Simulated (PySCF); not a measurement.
# C6H5BOS: a tour of settings

Aim: see how C6H5BOS (`Bc1cc2occc2s1`) answers to the choice of functional, basis, grid and SCF options.

Programs: PySCF 2.14.0, with density-fitted response routines of our own. Each step states its level of theory. These are calculated values for one molecule in the gas phase, unless marked as measured. Atoms are numbered from 0 throughout.

**1. Starting geometry**

14 atoms, charge 0, multiplicity 1; geometry from: GFN2-xTB.

Bonds of the start (Å): B0–C1 1.52, C1–C2 1.38, C2–C3 1.40, C3–O4 1.35, O4–C5 1.35, C5–C6 1.36, C6–C7 1.41, C7–S8 1.71, S8–C1 1.77, C7–C3 1.40, B0–H9 1.17, B0–H10 1.17, C2–H11 1.07, C5–H12 1.07, C6–H13 1.07.

**2. Nuclear shieldings: PBE0/pcSseg-1**

The job: settings as JSON, then the geometry in Å.

```
{"job": {"kind": "nmr", "xc": "PBE0", "basis": "pcSseg-1"}, "charge": 0, "multiplicity": 1}
B      3.079115    -0.438458     0.188865
C      1.571848    -0.259779     0.130184
C      0.841961     0.576767    -0.694199
C     -0.531518     0.476509    -0.464771
O     -1.642293     1.049577    -0.973795
C     -2.682096     0.508373    -0.301263
C     -2.289749    -0.402856     0.634213
C     -0.879839    -0.435764     0.538493
S      0.509216    -1.180919     1.206663
H      3.752026     0.186579    -0.533578
H      3.549686    -1.190222     0.949288
H      1.300070     1.221366    -1.421548
H     -3.660780     0.851323    -0.574887
H     -2.918325    -0.962968     1.294170
```

Level: GIAO PBE0/pcSseg-1 NMR shielding, non-relativistic, gas phase.

Launch:

```sh
OMP_NUM_THREADS=1 python probes_run.py task.json out
```

One launch serves the whole session: the jobs run in the order shown.

What it wrote:

```text
coarse grid: 13416 points
cycle   1  E = -729.1692090685  dE =  1.901e+00  |g| = 4.567e-01  |ddm| = 4.001e+00
cycle   2  E = -729.1288412061  dE =  4.037e-02  |g| = 6.283e-01  |ddm| = 9.717e-01
cycle   3  E = -729.2169919803  dE = -8.815e-02  |g| = 1.275e-01  |ddm| = 6.290e-01
cycle   4  E = -729.2204312520  dE = -3.439e-03  |g| = 5.540e-02  |ddm| = 1.557e-01
cycle   5  E = -729.2211950836  dE = -7.638e-04  |g| = 1.389e-02  |ddm| = 6.540e-02
cycle   6  E = -729.2212422753  dE = -4.719e-05  |g| = 4.698e-03  |ddm| = 1.681e-02
cycle   7  E = -729.2212474531  dE = -5.178e-06  |g| = 1.478e-03  |ddm| = 5.592e-03
final grid: 128272 points
cycle   8  E = -729.2856366319  dE = -2.046e-05  |g| = 1.214e-02  |ddm| = 3.871e-02
cycle   9  E = -729.2855894425  dE =  4.719e-05  |g| = 1.941e-02  |ddm| = 2.479e-02
cycle  10  E = -729.2856669141  dE = -7.747e-05  |g| = 1.779e-03  |ddm| = 1.620e-02
cycle  11  E = -729.2856676433  dE = -7.292e-07  |g| = 4.209e-04  |ddm| = 1.873e-03
cycle  12  E = -729.2856676883  dE = -4.495e-08  |g| = 1.397e-04  |ddm| = 5.840e-04
cycle  13  E = -729.2856676928  dE = -4.500e-09  |g| = 4.760e-05  |ddm| = 1.657e-04
cycle  14  E = -729.2856676933  dE = -5.678e-10  |g| = 1.449e-05  |ddm| = 5.936e-05
converged SCF energy = -729.2856676933

GIAO shielding tensors (ppm)
atom      isotropic    diamagn.    paramagn.     s11        s22        s33       span
  0 B       39.841     190.035    -150.194     -6.381     -2.434    128.337    134.718
  1 C       27.579     258.498    -230.919    -45.860      3.345    125.253    171.114
  2 C       54.159     251.599    -197.440    -13.104     22.651    152.929    166.032
  3 C       21.247     258.422    -237.176    -26.009     16.210     73.538     99.547
  4 O       67.170     398.017    -330.847    -75.148      6.895    269.764    344.912
  5 C       30.774     249.810    -219.036    -47.071     46.918     92.476    139.547
  6 C       73.639     251.015    -177.375     -8.607     67.306    162.218    170.825
  7 C       32.896     268.351    -235.455    -24.462     -2.826    125.976    150.438
  8 S      324.725    1056.596    -731.871    185.584    332.194    456.396    270.812
  9 H       24.733      28.905      -4.173     20.306     25.964     27.928      7.622
 10 H       25.086      28.930      -3.844     20.092     25.995     29.170      9.078
 11 H       23.828      31.527      -7.698     20.217     25.096     26.172      5.955
 12 H       23.829      29.071      -5.243     20.154     25.401     25.932      5.778
 13 H       24.632      30.879      -6.247     21.520     25.670     26.707      5.187
```

Wall time 29 s (1 thread of Arm Neoverse V2, shared host); peak memory 0.82 GiB.

Shifts follow as δ = σ(reference) − σ, with reference shieldings (ppm) from runs at the same level and on the same kind of geometry: ¹H TMS 31.72, ¹³C TMS 186.9, ¹⁷O H2O 336.1, ¹¹B BF3·OEt2 100.1, ³³S CS2 504. The references are single molecules in the gas phase, so shifts against H2O, NH3, PH3, H3PO4 or CFCl3 are not on the usual liquid scales and can be off by tens of ppm. Atoms listed in one row are averaged.

```csv
atoms,environment,σ (ppm),δ (ppm),δ scaled to CDCl3
C3,ring-fusion aromatic carbon,21.2,165.7,159.8
C1,substituted aromatic carbon next to the ring sulfur,27.6,159.3,149.2
C5,aromatic CH next to the ring oxygen,30.8,156.2,150.5
C7,ring-fusion aromatic carbon,32.9,154.0,144.0
C2,aromatic CH,54.2,132.8,127.7
C6,aromatic CH,73.6,113.3,108.7
H11,hydrogen on an aromatic CH,23.83,7.89,7.54
H12,hydrogen on an aromatic CH next to the ring oxygen,23.83,7.89,7.54
H13,hydrogen on an aromatic CH,24.63,7.08,6.78
"H9, H10",hydrogen on a boron bonded to C,24.91,6.81,–
B0,"boron bonded to C, 2 H",39.8,60.2,–
O4,aromatic ring oxygen,67.2,268.9,–
S8,aromatic ring sulfur,325,179,–
```

The scaled column applies a straight-line fit of computed shieldings to shifts measured in CDCl3, with any fitted terms for Cl, Br or S neighbours (root-mean-square error 0.16 ppm for H, 1.9 ppm for C).

Charges from the same density, by scheme (e):

```csv
atoms,Mulliken,IAO,Hirshfeld,ESP fit
B0,0.27,-0.05,0.09,0.26
C1,-0.51,-0.26,-0.11,-0.19
C2,0.05,-0.15,-0.05,-0.30
C3,0.28,0.15,0.04,0.28
O4,-0.39,-0.23,-0.06,-0.19
C5,0.18,0.04,0.03,-0.02
C6,-0.11,-0.23,-0.09,-0.42
C7,-0.36,-0.18,-0.05,0.12
S8,0.36,0.34,0.11,-0.01
```

Mayer bond orders: B0–C1 1.07, C1–C2 1.47, C2–C3 1.33, C3–O4 1.00, O4–C5 1.09, C5–C6 1.61, C6–C7 1.22, C7–S8 1.13, S8–C1 1.08, C7–C3 1.32.

Ring of atoms C1, C2, C3, C7, S8: NICS(0) -11.6, NICS(1) -10.6, NICS(1)zz -23.9 ppm (means of both faces).

Ring of atoms C3, O4, C5, C6, C7: NICS(0) -10.3, NICS(1) -9.5, NICS(1)zz -22.7 ppm (means of both faces).

Orbitals, density, ELF and potential are computed afterwards from the orbital file.

Frontier orbitals at PBE0/pcSseg-1, with the share of their density that lies nearest to each atom:

```csv
orbital,energy (eV),lies on
HOMO,-6.78,"C1, C5 about 21 % each; C3, C7 about 12 % each; C6 9 %"
LUMO,-2.17,"B0 28 %; C2 14 %; C1, C5, C7 about 9 % each"
```

ELF in a plane through or near 14 of the atoms.

Values, 10 rows by 14 columns:
```
0.00 0.00 0.00 0.00 0.00 0.00 0.00 0.00 0.00 0.00 0.00 0.00 0.00 0.00
0.00 0.00 0.00 0.00 0.00 0.12 0.43 0.14 0.00 0.00 0.00 0.00 0.00 0.00
0.00 0.00 0.23 0.61 0.01 0.62 0.94 0.57 0.01 0.33 0.98 0.13 0.00 0.00
0.00 0.02 1.00 1.00 0.17 0.45 0.91 0.75 0.50 0.76 1.00 0.38 0.00 0.00
0.00 0.01 0.74 0.93 0.64 0.55 0.64 0.67 0.32 0.34 0.53 0.01 0.00 0.00
0.00 0.03 0.93 0.98 0.70 0.43 0.60 0.34 0.39 0.41 0.30 0.98 0.51 0.00
0.00 0.04 1.00 1.00 0.08 0.47 0.33 0.77 0.80 0.67 0.54 1.00 0.65 0.00
0.00 0.00 0.15 0.30 0.02 0.99 0.96 0.02 0.67 0.82 0.03 0.07 0.00 0.00
0.00 0.00 0.00 0.00 0.00 0.58 0.45 0.00 0.04 0.09 0.00 0.00 0.00 0.00
0.00 0.00 0.00 0.00 0.00 0.00 0.00 0.00 0.00 0.00 0.00 0.00 0.00 0.00
```
The map spans 12.6 Å across and 9.1 Å up, centred on the molecule. Atoms in the plane (x, y in Å): B0 (-3.1, 0.3), C1 (-1.6, 0.2), C2 (-0.8, -0.9), C3 (0.6, -0.6), O4 (1.7, -1.3), C5 (2.7, -0.4), C6 (2.2, 0.9), C7 (0.8, 0.7), S8 (-0.6, 1.7), H9 (-3.7, -0.7), H10 (-3.6, 1.3), H11 (-1.2, -1.9), H12 (3.7, -0.8), H13 (2.8, 1.8).

On the surface of density 0.002 e/bohr³ the electrostatic potential runs from -0.53 V near O4 to 1.41 V near H12.

**3. Excited states and response: PBE0/def2-SVPD**

Same as in step 2 but for these lines:

```diff
@@ -1,2 +1,2 @@
-{"job": {"kind": "nmr", "xc": "PBE0", "basis": "pcSseg-1"}, "charge": 0, "multiplicity": 1}
+{"job": {"kind": "uv", "xc": "PBE0", "basis": "def2-SVPD", "nstates": 6, "ntriplets": 2}, "charge": 0, "multiplicity": 1}
 B      3.079115    -0.438458     0.188865
```

With the program's defaults for keys left out, this is: TDDFT PBE0/def2-SVPD, vertical, gas phase, core orbitals frozen in the response.

What it wrote:

```text
coarse grid: 13416 points
cycle   1  E = -728.8579678188  dE =  1.824e+00  |g| = 4.378e-01  |ddm| = 8.624e+00
cycle   2  E = -728.8145891547  dE =  4.338e-02  |g| = 6.163e-01  |ddm| = 1.983e+00
cycle   3  E = -728.9045524951  dE = -8.996e-02  |g| = 1.255e-01  |ddm| = 1.388e+00
cycle   4  E = -728.9079739460  dE = -3.421e-03  |g| = 5.651e-02  |ddm| = 3.710e-01
cycle   5  E = -728.9087894382  dE = -8.155e-04  |g| = 1.390e-02  |ddm| = 1.615e-01
cycle   6  E = -728.9088382118  dE = -4.877e-05  |g| = 5.016e-03  |ddm| = 3.787e-02
cycle   7  E = -728.9088443238  dE = -6.112e-06  |g| = 1.415e-03  |ddm| = 1.704e-02
final grid: 128272 points
cycle   8  E = -728.9993854038  dE = -1.928e-05  |g| = 1.150e-02  |ddm| = 1.631e-01
cycle   9  E = -728.9993387028  dE =  4.670e-05  |g| = 1.857e-02  |ddm| = 4.799e-02
cycle  10  E = -728.9994146466  dE = -7.594e-05  |g| = 1.738e-03  |ddm| = 3.334e-02
cycle  11  E = -728.9994153798  dE = -7.332e-07  |g| = 3.997e-04  |ddm| = 5.067e-03
cycle  12  E = -728.9994154216  dE = -4.186e-08  |g| = 1.336e-04  |ddm| = 1.402e-03
cycle  13  E = -728.9994154259  dE = -4.234e-09  |g| = 4.498e-05  |ddm| = 3.932e-04
cycle  14  E = -728.9994154264  dE = -5.157e-10  |g| = 1.573e-05  |ddm| = 1.187e-04
converged SCF energy = -728.9994154264

Static polarisability (au): isotropic 110.526, principal 60.372 100.066 171.139

Singlet excitations
state   eV       nm        f      main configurations
  1   4.1855    296.2   0.42416   H->L 0.95
  2   4.3262    286.6   0.08817   H-1->L 0.95
  3   5.5356    224.0   0.00026   H-3->L 0.97
  4   5.8301    212.7   0.01575   H-2->L 0.75, H->L+1 0.18
  5   5.8333    212.5   0.00018   H->L+2 0.92
  6   6.1110    202.9   0.00248   H-4->L 0.88

Triplet excitations (Tamm-Dancoff, eV): 2.6731 3.3779
```

Wall time 38 s (1 thread of Arm Neoverse V2, shared host); peak memory 0.94 GiB.

Frontier orbitals and where they lie:

```csv
orbital,eV,atoms
HOMO−3,-9.27,"B0 34 %, H9 21 %, H10 14 %"
HOMO−2,-8.95,"C6 26 %, C7 16 %, C5 12 %"
HOMO−1,-7.29,"S8 41 %, C2 13 %, C3 13 %"
HOMO,-6.77,"C1 22 %, C5 19 %, C7 11 %"
LUMO,-2.19,"B0 27 %, C2 14 %, C1 14 %"
LUMO+1,0.13,"C5 16 %, B0 15 %, C6 14 %"
LUMO+2,0.27,"S8 52 %, C1 9 %, C7 7 %"
```

With each of the 6 states as a Gaussian band of 0.4 eV half-width at 1/e, the curve within the window shown has maxima at 294 nm (ε 20,000), 211 nm (ε 710) L/(mol cm). Beyond the last state computed it falls off for lack of states. The curve at chosen wavelengths:

(nm, ε (L/mol/cm)): (193, 136), (199, 346), (205, 594), (211, 714), (217, 628), (223, 420), (229, 226), (236, 117), (242, 181), (248, 531), (254, 1441), (260, 3254), (266, 6174), (272, 10028), (278, 14186), (284, 17755), (290, 19932), (296, 20315), (302, 19003), (309, 15975), (315, 12806), (321, 9680), (327, 6946), (333, 4760), (339, 3131), (345, 1988)

Leading natural transition orbitals of singlet state 1: the hole lies on C1, C5 about 19 % each; C6, C7 about 11 % each; S8 9 %; the particle on B0 30 %; C2 14 %; C7 9 %.

Further results of this job:

```csv
property,computed
dipole moment (D),2.69
polarisability (Å³),16.38
HOMO–LUMO gap (eV),4.59
−ε(HOMO) (eV),6.77
```

**4. Ultraviolet spectrum: PBE0/def2-SVPD**

Same as in step 3 but for these lines:

```diff
@@ -1,2 +1,2 @@
-{"job": {"kind": "uv", "xc": "PBE0", "basis": "def2-SVPD", "nstates": 6, "ntriplets": 2}, "charge": 0, "multiplicity": 1}
+{"job": {"kind": "uv", "xc": "PBE0", "basis": "def2-SVPD", "nstates": 12, "ntriplets": 0, "tda": false, "scf": {"aux": "def2-qzvpp-jkfit"}}, "charge": 0, "multiplicity": 1}
 B      3.079115    -0.438458     0.188865
```

With the program's defaults for keys left out, this is: TDDFT PBE0/def2-SVPD, vertical, gas phase, core orbitals frozen in the response.

What it wrote:

```text
final grid: 128272 points
cycle   1  E = -728.9487324026  dE =  1.828e+00  |g| = 4.390e-01  |ddm| = 8.563e+00
cycle   2  E = -728.9047301073  dE =  4.400e-02  |g| = 6.212e-01  |ddm| = 1.967e+00
cycle   3  E = -728.9952250971  dE = -9.049e-02  |g| = 1.241e-01  |ddm| = 1.386e+00
cycle   4  E = -728.9985429725  dE = -3.318e-03  |g| = 5.660e-02  |ddm| = 3.690e-01
cycle   5  E = -728.9993644480  dE = -8.215e-04  |g| = 1.364e-02  |ddm| = 1.616e-01
cycle   6  E = -728.9994114518  dE = -4.700e-05  |g| = 4.868e-03  |ddm| = 3.692e-02
cycle   7  E = -728.9994172189  dE = -5.767e-06  |g| = 1.362e-03  |ddm| = 1.634e-02
cycle   8  E = -728.9994177352  dE = -5.163e-07  |g| = 3.345e-04  |ddm| = 4.676e-03
cycle   9  E = -728.9994177566  dE = -2.142e-08  |g| = 2.071e-04  |ddm| = 1.128e-03
cycle  10  E = -728.9994177688  dE = -1.222e-08  |g| = 3.354e-05  |ddm| = 5.682e-04
cycle  11  E = -728.9994177692  dE = -3.256e-10  |g| = 1.812e-05  |ddm| = 2.067e-04
converged SCF energy = -728.9994177692

Static polarisability (au): isotropic 110.527, principal 60.373 100.067 171.140

Singlet excitations
state   eV       nm        f      main configurations
  1   4.1855    296.2   0.42416   H->L 0.95
  2   4.3262    286.6   0.08818   H-1->L 0.95
  3   5.5356    224.0   0.00026   H-3->L 0.97
  4   5.8300    212.7   0.01575   H-2->L 0.75, H->L+1 0.18
  5   5.8333    212.5   0.00018   H->L+2 0.92
  6   6.1110    202.9   0.00247   H-4->L 0.88
  7   6.1251    202.4   0.00000   H-1->L+2 0.80
  8   6.1996    200.0   0.02267   H->L+1 0.67, H-1->L+1 0.13, H-2->L 0.09
  9   6.4210    193.1   0.01158   H->L+4 0.85, H->L+5 0.09
 10   6.4828    191.3   0.00943   H-1->L+1 0.75, H->L+1 0.10
 11   6.5955    188.0   0.00015   H-5->L 0.94
 12   6.6624    186.1   0.04192   H->L+3 0.84
```

Run time: 39 s. Hardware: 1 thread of Arm Neoverse V2, shared host; peak memory 0.92 GiB.

This run: HOMO -6.77 eV, LUMO -2.19 eV; lowest singlet 4.19 eV.

**5. NMR shieldings: PW91/aug-cc-pVDZ**

Same as in step 4 but for these lines:

```diff
@@ -1,2 +1,2 @@
-{"job": {"kind": "uv", "xc": "PBE0", "basis": "def2-SVPD", "nstates": 12, "ntriplets": 0, "tda": false, "scf": {"aux": "def2-qzvpp-jkfit"}}, "charge": 0, "multiplicity": 1}
+{"job": {"kind": "nmr", "xc": "PW91", "basis": "aug-cc-pVDZ", "pop": false, "scf": {"guess": "sap"}}, "charge": 0, "multiplicity": 1}
 B      3.079115    -0.438458     0.188865
```

Method: GIAO PW91/aug-cc-pVDZ NMR shielding, non-relativistic, gas phase.

What it wrote:

```text
final grid: 128272 points
cycle   1  E = -684.5532189068  dE =  4.122e+01  |g| = 9.008e+00  |ddm| = 2.122e+03
cycle   2  E = -660.8826678872  dE =  2.367e+01  |g| = 1.235e+01  |ddm| = 2.115e+03
cycle   3  E = -715.4680800761  dE = -5.459e+01  |g| = 6.321e+00  |ddm| = 1.644e+02
cycle   4  E = -714.9199981847  dE =  5.481e-01  |g| = 6.141e+00  |ddm| = 1.014e+02
cycle   5  E = -725.2567647398  dE = -1.034e+01  |g| = 3.331e+00  |ddm| = 3.152e+01
cycle   6  E = -725.8490801351  dE = -5.923e-01  |g| = 3.261e+00  |ddm| = 1.361e+01
cycle   7  E = -729.4471588521  dE = -3.598e+00  |g| = 1.094e+00  |ddm| = 1.083e+01
cycle   8  E = -729.5564161700  dE = -1.093e-01  |g| = 8.196e-01  |ddm| = 6.040e+00
cycle   9  E = -729.7340988181  dE = -1.777e-01  |g| = 3.904e-01  |ddm| = 4.069e+00
cycle  10  E = -729.7614937360  dE = -2.739e-02  |g| = 2.575e-01  |ddm| = 1.487e+00
cycle  11  E = -729.7729391718  dE = -1.145e-02  |g| = 1.287e-01  |ddm| = 9.840e-01
cycle  12  E = -729.7777363381  dE = -4.797e-03  |g| = 2.165e-02  |ddm| = 4.010e-01
cycle  13  E = -729.7778547023  dE = -1.184e-04  |g| = 9.259e-03  |ddm| = 1.718e-01
cycle  14  E = -729.7778795487  dE = -2.485e-05  |g| = 3.573e-03  |ddm| = 4.209e-02
cycle  15  E = -729.7778829052  dE = -3.356e-06  |g| = 1.136e-03  |ddm| = 1.467e-02
cycle  16  E = -729.7778832413  dE = -3.361e-07  |g| = 2.223e-04  |ddm| = 4.188e-03
cycle  17  E = -729.7778832487  dE = -7.458e-09  |g| = 1.543e-04  |ddm| = 1.440e-03
cycle  18  E = -729.7778832555  dE = -6.737e-09  |g| = 7.047e-05  |ddm| = 6.157e-04
cycle  19  E = -729.7778832547  dE =  7.140e-10  |g| = 8.721e-05  |ddm| = 3.116e-04
cycle  20  E = -729.7778832563  dE = -1.589e-09  |g| = 4.358e-05  |ddm| = 2.312e-04
cycle  21  E = -729.7778832568  dE = -4.309e-10  |g| = 1.546e-05  |ddm| = 1.413e-04
converged SCF energy = -729.7778832568

GIAO shielding tensors (ppm)
atom      isotropic    diamagn.    paramagn.     s11        s22        s33       span
  0 B       49.780     227.930    -178.150      7.144     12.185    130.010    122.866
  1 C       40.040     266.861    -226.821    -24.985     15.169    129.935    154.920
  2 C       73.868     233.761    -159.893     17.725     41.700    162.180    144.455
  3 C       36.425     243.696    -207.271     -2.931     29.609     82.597     85.528
  4 O       84.825     380.914    -296.089    -52.338     37.012    269.800    322.138
  5 C       48.228     268.184    -219.955    -17.687     60.717    101.655    119.342
  6 C       89.395     224.891    -135.496     16.267     82.446    169.470    153.203
  7 C       47.594     205.012    -157.418     -2.872     14.754    130.898    133.770
  8 S      378.860    1059.881    -681.020    272.724    372.357    491.499    218.775
  9 H       24.583      28.538      -3.954     20.062     26.283     27.406      7.344
 10 H       24.927      28.946      -4.019     19.939     26.097     28.745      8.806
 11 H       24.049      40.361     -16.312     21.286     24.771     26.089      4.803
 12 H       23.709      43.993     -20.283     20.424     24.790     25.915      5.491
 13 H       24.736      34.325      -9.589     22.366     24.833     27.009      4.643
```

Run time: 74 s. Hardware: 1 thread of Arm Neoverse V2, shared host; peak memory 0.81 GiB.

Key values: δ C3 156.7, C1 153.1, C7 145.5, C5 144.9, H12 8.09, H11 7.75 ppm.

[end of part 1 of 2]
